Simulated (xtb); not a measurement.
**C5H4O2 (2-furaldehyde): GFN2-xTB (symmetry threshold 0.0001)**

We compute vibrational wavenumbers of C5H4O2 (2-furaldehyde). 

The results are computed with xtb 6.7.1 later snapshot.

3 further runs of the same task are left out: 3 set aside as unsound or not needed.

### Step 1. The system as given

C5H4O2 has 11 atoms, charge 0, and is taken as a singlet. SMILES: `O=Cc1ccco1`. The shape was relaxed beforehand at GFN2-xTB. This is one conformer, not always the lowest.

Bond lengths: O1–C2 1.206 Å, C2–C3 1.447 Å, C3–C4 1.380 Å, C4–C5 1.405 Å, C5–C6 1.368 Å, C3–O7 1.356 Å, C6–O7 1.331 Å, C2–H8 1.107 Å, C4–H9 1.070 Å, C5–H10 1.070 Å, C6–H11 1.073 Å. Some angles: O1–C2–C3 125.2°, C2–C3–C4 131.4°, C2–C3–O7 119.1°, C4–C3–O7 109.5°, C3–C4–C5 106.3°, C4–C5–C6 105.8°, C5–C6–O7 111.2°, C3–O7–C6 107.3°, O1–C2–H8 121.9°, C3–C2–H8 112.9°.

### Step 2. Vibrational wavenumbers at GFN2-xTB (symmetry threshold 0.0001)

The input, xtb.inp:

```
$symmetry
   desy=0.0001
$end
```

The input, geom.xyz:

```xyz
11

O      0.370930    -1.642598     2.366417
C      0.065238    -1.669945     1.199703
C      0.008178    -0.518094     0.325524
C      0.264471     0.817676     0.559027
C      0.045912     1.479322    -0.661390
C     -0.326299     0.508163    -1.550329
O     -0.352095    -0.689954    -0.970771
H     -0.205555    -2.612987     0.687547
H      0.568399     1.242480     1.493407
H      0.148266     2.526350    -0.859379
H     -0.587455     0.559577    -2.589756
```

Launch:

```bash
$ xtb geom.xyz -I xtb.inp --hess --gfn 2 > out.txt
```

The program printed:

```text
* xtb version 6.7.1
   ID    Z sym.   atoms
    1    8 O      1, 7
    2    6 C      2-6
    3    1 H      8-11

           -------------------------------------------------
          |                Calculation Setup                |
           -------------------------------------------------

          program call               : xtb geom.xyz -I xtb.inp --hess --gfn 2
          coordinate file            : geom.xyz
          omp threads                :                     1

           -------------------------------------------------
          |                 G F N 2 - x T B                 |
           -------------------------------------------------

      * Hamiltonian:
        H0-scaling (s, p, d)           1.850000    2.230000    2.230000
        zeta-weighting                 0.500000
      * Dispersion:
        s8                             2.700000
        a1                             0.520000
        a2                             5.000000
        s9                             5.000000
      * Repulsion:
        kExp                           1.500000    1.000000
        rExp                           1.000000
      * Coulomb:
        alpha                          2.000000
        third order                    shell-resolved
        anisotropic                    true
        a3                             3.000000
        a5                             4.000000
        cn-shift                       1.200000
        cn-exp                         4.000000
        max-rad                        5.000000

          ...................................................
          :                      SETUP                      :
          :.................................................:
          :  # basis functions                  32          :
          :  # atomic orbitals                  32          :
          :  # shells                           18          :
          :  # electrons                        36          :
          :  max. iterations                   250          :
          :  Hamiltonian                  GFN2-xTB          :
          :  restarted?                      false          :
          :  GBSA solvation                  false          :
          :  PC potential                    false          :
          :  electronic temp.          300.0000000     K    :
          :  accuracy                    1.0000000          :
          :  -> integral cutoff          0.2500000E+02      :
          :  -> integral neglect         0.1000000E-07      :
          :  -> SCF convergence          0.1000000E-05 Eh   :
          :  -> wf. convergence          0.1000000E-03 e    :
          :  Broyden damping             0.4000000          :
          :  net charge                          0          :
          :  unpaired electrons                  0          :
          ...................................................

 iter      E             dE          RMSdq      gap      omega  full diag
   1    -21.0726585 -0.210727E+02  0.534E+00    3.51       0.0  T
   2    -21.0953304 -0.226719E-01  0.309E+00    2.95       1.0  T
   3    -21.0917064  0.362400E-02  0.164E+00    3.20       1.0  T
   4    -21.1014643 -0.975783E-02  0.275E-01    3.05       1.0  T
   5    -21.1018962 -0.431938E-03  0.104E-01    3.04       1.0  T
   6    -21.1019323 -0.361007E-04  0.413E-02    3.05       1.0  T
   7    -21.1019347 -0.242626E-05  0.179E-02    3.05       1.7  T
   8    -21.1019358 -0.109730E-05  0.806E-03    3.05       3.7  T
   9    -21.1019362 -0.383367E-06  0.199E-03    3.05      15.1  T
  10    -21.1019362 -0.937738E-08  0.111E-03    3.05      27.1  T
  11    -21.1019362 -0.183594E-08  0.228E-04    3.05     132.2  T
  12    -21.1019362 -0.694911E-10  0.128E-04    3.05     234.9  T

   *** convergence criteria satisfied after 12 iterations ***

         #    Occupation            Energy/Eh            Energy/eV
      -------------------------------------------------------------
         1        2.0000           -0.7665730             -20.8595
       ...           ...                  ...                  ...
        12        2.0000           -0.5214119             -14.1883
        13        2.0000           -0.5024199             -13.6715
        14        2.0000           -0.4959585             -13.4957
        15        2.0000           -0.4882643             -13.2863
        16        2.0000           -0.4531865             -12.3318
        17        2.0000           -0.4219922             -11.4830
        18        2.0000           -0.4091443             -11.1334 (HOMO)
        19                         -0.2970585              -8.0834 (LUMO)
        20                         -0.2113855              -5.7521
        21                         -0.1627622              -4.4290
        22                          0.0623950               1.6979
        23                          0.0862374               2.3466
       ...                                ...                  ...
        32                          0.6925856              18.8462
      -------------------------------------------------------------
                  HL-Gap            0.1120859 Eh            3.0500 eV
             Fermi-level           -0.3531014 Eh           -9.6084 eV

 SCC (total)                   0 d,  0 h,  0 min,  0.004 sec
 SCC setup                      ...        0 min,  0.000 sec (  1.384%)
 Dispersion                     ...        0 min,  0.000 sec (  1.228%)
 classical contributions        ...        0 min,  0.000 sec (  0.148%)
 integral evaluation            ...        0 min,  0.001 sec ( 12.605%)
 iterations                     ...        0 min,  0.003 sec ( 56.979%)
 molecular gradient             ...        0 min,  0.001 sec ( 26.189%)
 printout                       ...        0 min,  0.000 sec (  1.244%)

         :::::::::::::::::::::::::::::::::::::::::::::::::::::
         ::                     SUMMARY                     ::
         :::::::::::::::::::::::::::::::::::::::::::::::::::::
         :: total energy             -20.838424355037 Eh    ::
         :: gradient norm              0.000024000261 Eh/a0 ::
         :: HOMO-LUMO gap              3.050011706321 eV    ::
         ::.................................................::
         :: SCC energy               -21.101933183636 Eh    ::
         :: -> isotropic ES            0.029135804121 Eh    ::
         :: -> anisotropic ES          0.001478085657 Eh    ::
         :: -> anisotropic XC          0.004892612137 Eh    ::
         :: -> dispersion             -0.007058561359 Eh    ::
         :: repulsion energy           0.263508828598 Eh    ::
         :: add. restraining           0.000000000000 Eh    ::
         :: total charge               0.000000000000 e     ::
         :::::::::::::::::::::::::::::::::::::::::::::::::::::

           -------------------------------------------------
          |                Numerical Hessian                |
           -------------------------------------------------
step length          :   0.00500
SCC accuracy         :   0.30000
Hessian scale factor :   1.00000
frozen atoms in %    :   0.00000    0
RMS gradient         :   0.00003
estimated CPU  time      0.00 min

writing file <hessian>, containing the non-mass-weighted Hessian matrix in atomic units (Eₕ/Bohr²).

 projected vibrational frequencies (cm⁻¹)
eigval :       -0.00    -0.00    -0.00     0.00     0.00     0.00
eigval :      147.25   188.46   236.57   495.97   585.86   617.02
eigval :      727.62   788.16   834.92   857.54   859.83   919.17
eigval :      955.61  1038.02  1107.90  1126.49  1223.02  1235.25
eigval :     1356.99  1393.26  1432.24  1544.99  1735.55  2780.52
eigval :     3162.87  3187.76  3197.60
           -------------------------------------------------
          |                Property Printout                |
           -------------------------------------------------

    * Orbital Energies and Occupations

         #    Occupation            Energy/Eh            Energy/eV
      -------------------------------------------------------------
         1        2.0000           -0.7665739             -20.8595
       ...           ...                  ...                  ...
         6        2.0000           -0.6167395             -16.7823
         7        2.0000           -0.5989686             -16.2988
         8        2.0000           -0.5952047             -16.1963
         9        2.0000           -0.5814657             -15.8225
        10        2.0000           -0.5481787             -14.9167
        11        2.0000           -0.5357798             -14.5793
        12        2.0000           -0.5214118             -14.1883
        13        2.0000           -0.5024202             -13.6715
        14        2.0000           -0.4959584             -13.4957
        15        2.0000           -0.4882644             -13.2864
[... 10 lines of this table left out ...]
        26                          0.1992290               5.4213
        27                          0.2336859               6.3589
        28                          0.2815259               7.6607
        29                          0.4014620              10.9243
       ...                                ...                  ...
        32                          0.6925854              18.8462
      -------------------------------------------------------------
                  HL-Gap            0.1120849 Eh            3.0500 eV
             Fermi-level           -0.3531012 Eh           -9.6084 eV

     #   Z          covCN         q      C6AA      α(0)
     1   8          0.857    -0.332    20.365     6.050
     2   6          2.758     0.199    23.764     7.983
     3   6          3.113     0.087    25.916     8.339
     4   6          3.025    -0.037    28.893     8.817
     5   6          3.009    -0.057    29.398     8.894
     6   6          3.077     0.087    25.997     8.359
     7   8          1.729    -0.166    16.807     5.535
     8   1          0.922     0.031     2.567     2.505
     9   1          0.926     0.069     2.096     2.264
    10   1          0.926     0.055     2.253     2.347
    11   1          0.926     0.064     2.153     2.294

 Mol. C6AA /au·bohr⁶  :       1630.720670
 Mol. C8AA /au·bohr⁸  :      39283.179129
 Mol. α(0) /au        :         63.389749

Wiberg/Mayer (AO) data.
largest (>0.10) Wiberg bond orders for each atom

 ---------------------------------------------------------------------------
     #   Z sym  total        # sym  WBO       # sym  WBO       # sym  WBO
 ---------------------------------------------------------------------------
     1   8      2.078 --     2      1.840
     2   6      3.941 --     1      1.840     3      1.098     8      0.929
     3   6      3.905 --     4      1.479     2      1.098     7      1.094
                             6      0.128
     4   6      3.987 --     3      1.479     5      1.350     9      0.972
     5   6      3.984 --     6      1.550     4      1.350    10      0.973
     6   6      3.916 --     5      1.550     7      1.179    11      0.964
                             3      0.128
     7   8      2.466 --     6      1.179     3      1.094
     8   1      0.999 --     2      0.929
     9   1      0.995 --     4      0.972
    10   1      0.997 --     5      0.973
    11   1      0.995 --     6      0.964
Molecule has no symmetry elements
It seems to be the C1 point group
 ---------------------------------------------------------------------------

Topologies differ in total number of bonds
Writing topology from bond orders to xtbtopo.mol

molecular dipole:
                 x           y           z       tot (Debye)
 q only:       -0.166       0.740      -1.063
   full:       -0.234       0.725      -1.317       3.866
molecular quadrupole (traceless):
                xx          xy          yy          xz          yz          zz
 q only:        1.275       0.958       2.256      -0.792       3.186      -3.531
  q+dip:        0.615       1.781       4.183      -0.671       4.814      -4.798
   full:        2.510       1.191       2.907      -1.442       4.494      -5.417

           -------------------------------------------------
          |               Frequency Printout                |
           -------------------------------------------------
 projected vibrational frequencies (cm⁻¹)
eigval :       -0.00    -0.00    -0.00     0.00     0.00     0.00
eigval :      147.25   188.46   236.57   495.97   585.86   617.02
eigval :      727.62   788.16   834.92   857.54   859.83   919.17
eigval :      955.61  1038.02  1107.90  1126.49  1223.02  1235.25
eigval :     1356.99  1393.26  1432.24  1544.99  1735.55  2780.52
eigval :     3162.87  3187.76  3197.60
 reduced masses (amu)
    1:      7.15    2:      7.31    3:      9.50    4:      8.18    5:      7.10    6:      4.36
    7:      4.71    8:      5.76    9:      2.48   10:      9.44   11:      3.37   12:      6.61
   13:      5.40   14:      1.25   15:      1.23   16:      6.24   17:      1.30   18:      1.76
   19:      2.58   20:      1.15   21:      1.85   22:      1.43   23:      3.28   24:      4.14
   25:      1.87   26:      2.84   27:      5.80   28:      7.57   29:     12.00   30:      1.07
   31:      1.08   32:      1.09   33:      1.10
 IR intensities (km·mol⁻¹)
    1:      0.89    2:      0.82    3:      1.50    4:      0.11    5:      1.41    6:      0.18
    7:      6.93    8:      5.22    9:     10.91   10:      1.86   11:      4.48   12:      2.55
   13:     57.57   14:     14.58   15:      8.90   16:      2.78   17:      0.08   18:      0.29
   19:      3.21   20:     27.83   21:     23.49   22:      9.57   23:     41.18   24:     26.64
   25:     13.62   26:     66.39   27:    121.14   28:     53.96   29:    433.31   30:    104.98
   31:      0.66   32:      6.46   33:      2.60
 Raman intensities (Ä⁴*amu⁻¹)
    1:      0.00    2:      0.00    3:      0.00    4:      0.00    5:      0.00    6:      0.00
    7:      0.00    8:      0.00    9:      0.00   10:      0.00   11:      0.00   12:      0.00
   13:      0.00   14:      0.00   15:      0.00   16:      0.00   17:      0.00   18:      0.00
   19:      0.00   20:      0.00   21:      0.00   22:      0.00   23:      0.00   24:      0.00
   25:      0.00   26:      0.00   27:      0.00   28:      0.00   29:      0.00   30:      0.00
   31:      0.00   32:      0.00   33:      0.00
 output can be read by thermo (or use thermo option).
 writing <g98.out> molden fake output.
 recommended (thermochemical) frequency scaling factor: 1.0
           -------------------------------------------------
          |             Thermodynamic Functions             |
           -------------------------------------------------

c1  symmetry found (for desy threshold:  0.10E-03) used in thermo

          ...................................................
          :                      SETUP                      :
          :.................................................:
          :  # frequencies                          27      :
          :  # imaginary freq.                       0      :
          :  linear?                             false      :
          :  only rotor calc.                    false      :
          :  symmetry                               c1      :
          :  rotational number                       1      :
          :  scaling factor                  1.0000000      :
          :  rotor cutoff                   50.0000000 cm⁻¹ :
          :  imag. cutoff                  -20.0000000 cm⁻¹ :
          :.................................................:

    mode    ω/cm⁻¹     T·S(HO)/kcal·mol⁻¹    T·S(FR)/kcal·mol⁻¹   T·S(vib)
   ------------------------------------------------------------------------
       1    147.25    -0.80723 ( 98.69%)    -0.73641 (  1.31%)    -0.80630
       2    188.46    -0.66872 ( 99.51%)    -0.66334 (  0.49%)    -0.66869
       3    236.57    -0.54518 ( 99.80%)    -0.59603 (  0.20%)    -0.54529
   ------------------------------------------------------------------------

   temp. (K)  partition function   enthalpy   heat capacity  entropy
                                   cal/mol     cal/K/mol   cal/K/mol   J/K/mol
 298.15  VIB   6.93                 1812.677     14.573      9.923
         ROT  0.164E+06              888.727      2.981     26.838
         INT  0.113E+07             2701.405     17.554     36.761
         TR   0.288E+26             1481.212      4.968     39.599
         TOT                        4182.6172    22.5215    76.3596   319.4886

       T/K    H(0)-H(T)+PV         H(T)/Eh          T*S/Eh         G(T)/Eh
   ------------------------------------------------------------------------
    298.15    0.666542E-02    0.835227E-01    0.362809E-01    0.472418E-01
   ------------------------------------------------------------------------

         :::::::::::::::::::::::::::::::::::::::::::::::::::::
         ::                  THERMODYNAMIC                  ::
         :::::::::::::::::::::::::::::::::::::::::::::::::::::
         :: total free energy         -20.791182561391 Eh   ::
         ::.................................................::
         :: total energy              -20.838424355148 Eh   ::
         :: zero point energy           0.076857283957 Eh   ::
         :: G(RRHO) w/o ZPVE           -0.029615490200 Eh   ::
         :: G(RRHO) contrib.            0.047241793757 Eh   ::
         :::::::::::::::::::::::::::::::::::::::::::::::::::::

           -------------------------------------------------
          | TOTAL ENERGY              -20.838424355148 Eh   |
          | TOTAL ENTHALPY            -20.754901646474 Eh   |
          | TOTAL FREE ENERGY         -20.791182561391 Eh   |
          | GRADIENT NORM               0.000025113830 Eh/α |
          | HOMO-LUMO GAP               3.049985064679 eV   |
           -------------------------------------------------

------------------------------------------------------------------------
------------------------------------------------------------------------
 total:
 * wall-time:     0 d,  0 h,  0 min,  0.204 sec
 *  cpu-time:     0 d,  0 h,  0 min,  0.204 sec
 * ratio c/w:     1.000 speedup
 SCF:
 * wall-time:     0 d,  0 h,  0 min,  0.005 sec
 *  cpu-time:     0 d,  0 h,  0 min,  0.004 sec
 * ratio c/w:     1.000 speedup
 analytical hessian:
 * wall-time:     0 d,  0 h,  0 min,  0.193 sec
 *  cpu-time:     0 d,  0 h,  0 min,  0.193 sec
 * ratio c/w:     1.000 speedup
```

Standard error:

```text
normal termination of xtb
```

It also wrote vibspectrum:

```text
$vibrational spectrum
#  mode     symmetry     wave number   IR intensity    selection rules
#                         cm**(-1)      (km*mol⁻¹)        IR
     1                      -0.00         0.00000          -
     2                      -0.00         0.00000          -
     3                      -0.00         0.00000          -
     4                       0.00         0.00000          -
     5                       0.00         0.00000          -
     6                       0.00         0.00000          -
     7        a            147.25         6.92620         YES
     8        a            188.46         5.21751         YES
     9        a            236.57        10.91366         YES
    10        a            495.97         1.85743         YES
    11        a            585.86         4.48199         YES
    12        a            617.02         2.55244         YES
    13        a            727.62        57.57294         YES
    14        a            788.16        14.58004         YES
    15        a            834.92         8.90184         YES
    16        a            857.54         2.77742         YES
    17        a            859.83         0.08009         YES
    18        a            919.17         0.29132         YES
    19        a            955.61         3.20720         YES
    20        a           1038.02        27.82786         YES
    21        a           1107.90        23.49198         YES
    22        a           1126.49         9.57303         YES
    23        a           1223.02        41.17647         YES
    24        a           1235.25        26.64234         YES
    25        a           1356.99        13.61849         YES
    26        a           1393.26        66.39206         YES
    27        a           1432.24       121.14470         YES
    28        a           1544.99        53.96483         YES
    29        a           1735.55       433.31079         YES
    30        a           2780.52       104.98170         YES
    31        a           3162.87         0.65816         YES
    32        a           3187.76         6.46087         YES
    33        a           3197.60         2.59832         YES
$end
```

It took 0.22 s on 1 thread of Arm Neoverse V2, shared host.

### Step 3. What came out

At GFN2-xTB (symmetry threshold 0.0001):

| quantity | value |
| --- | --- |
| total energy | -20.83842 Eh |
| dipole moment | 3.87 D |
| HOMO energy | -11.13 eV |
| LUMO energy | -8.08 eV |
| HOMO–LUMO gap | 3.05 eV |
| dispersion energy | -18.53 kJ/mol |
| mean polarisability (D4 model) | 63.4 bohr³ |
| lowest harmonic wavenumber | 147 cm⁻¹ |
| highest harmonic wavenumber | 3198 cm⁻¹ |
| zero-point energy | 201.8 kJ/mol |

What this shows: All 27 modes are real, so the shape is a minimum at this level. Mulliken charges run from -0.33 on O1 to +0.20 on C2.
